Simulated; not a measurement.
# Hf2SnC: the cost of one run

Program: an electronic-structure code. Level of theory: DFT PBE, scalar-relativistic, plane waves, PAW. These are calculated values, not measurements.

1 further run of the same task is left out (set aside as unsound or not needed).

## 1. The structure to begin with

Symmetry: P6_3/mmc, No. 194, hexagonal system. The conventional cell has a = 3.343 Å, b = 3.343 Å, c = 14.482 Å, α = 90.00°, β = 90.00°, γ = 120.00°. Hf (site symmetry 3m) is surrounded by 3 C at 2.29 Å. Sn (site symmetry -6m2) is surrounded by 6 Hf at 3.07 Å and 6 Sn at 3.34 Å. Around C (site symmetry -3m) lie 6 Hf at 2.29 Å.

As a file:

```
CELL_PARAMETERS angstrom
3.34346 0.00000 0.00000
-1.67173 2.89552 0.00000
0.00000 0.00000 14.48168
ATOMIC_POSITIONS crystal
Hf 0.33333 0.66667 0.08495
Hf 0.66667 0.33333 0.58495
Hf 0.66667 0.33333 0.91505
Hf 0.33333 0.66667 0.41505
Sn 0.33333 0.66667 0.75000
Sn 0.66667 0.33333 0.25000
C 0.00000 0.00000 0.00000
C 0.00000 0.00000 0.50000
```

It goes back to an entry of the Materials Project, which need not be the stable form.

It is the result of an earlier relaxation at this level (volume 17.52 Å³/atom; gap on the mesh: none (metal)).

## 2. Elastic constants, atoms relaxed

input.yaml reads:

```yaml
crystal:
  lattice:
    - [3.3434575009, 0.0, 0.0]
    - [-1.6717287505, 2.8955191323, 0.0]
    - [0.0, 0.0, 14.4816752304]
  atoms:
    - { symbol: Hf, position: [0.3333333333, 0.6666666667, 0.0849472701] }
    - { symbol: Hf, position: [0.6666666667, 0.3333333333, 0.5849472701] }
    - { symbol: Hf, position: [0.6666666667, 0.3333333333, 0.9150527299] }
    - { symbol: Hf, position: [0.3333333333, 0.6666666667, 0.4150527299] }
    - { symbol: Sn, position: [0.3333333333, 0.6666666667, 0.75] }
    - { symbol: Sn, position: [0.6666666667, 0.3333333333, 0.25] }
    - { symbol: C, position: [0.0, 0.0, 0.0] }
    - { symbol: C, position: [0.0, 0.0, 0.5] }
basis:
  ecutwfc: 420
kpoints:
  mp_grid: { grid: [6, 6, 1] }
hamiltonian:
  xc: pbe
scf:
  occupations: { method: fermi_dirac, width: 0.15 }
output:
  forces: true
  stress: true
  eigenvalues: true
elastic:
  mode: relaxed_ion
  amplitude: 0.005
  stencil: two_point
```

Launch:

```
dft run input.yaml --threads 1 --pin off --max-ram 2560MiB --backend cpu --events-out ev --progress --plain --runs-dir out
```

What time and memory should one allow on 1 thread of Intel Xeon at 2.70GHz, shared host?

About 6.1 min, with a peak of 0.57 GiB.
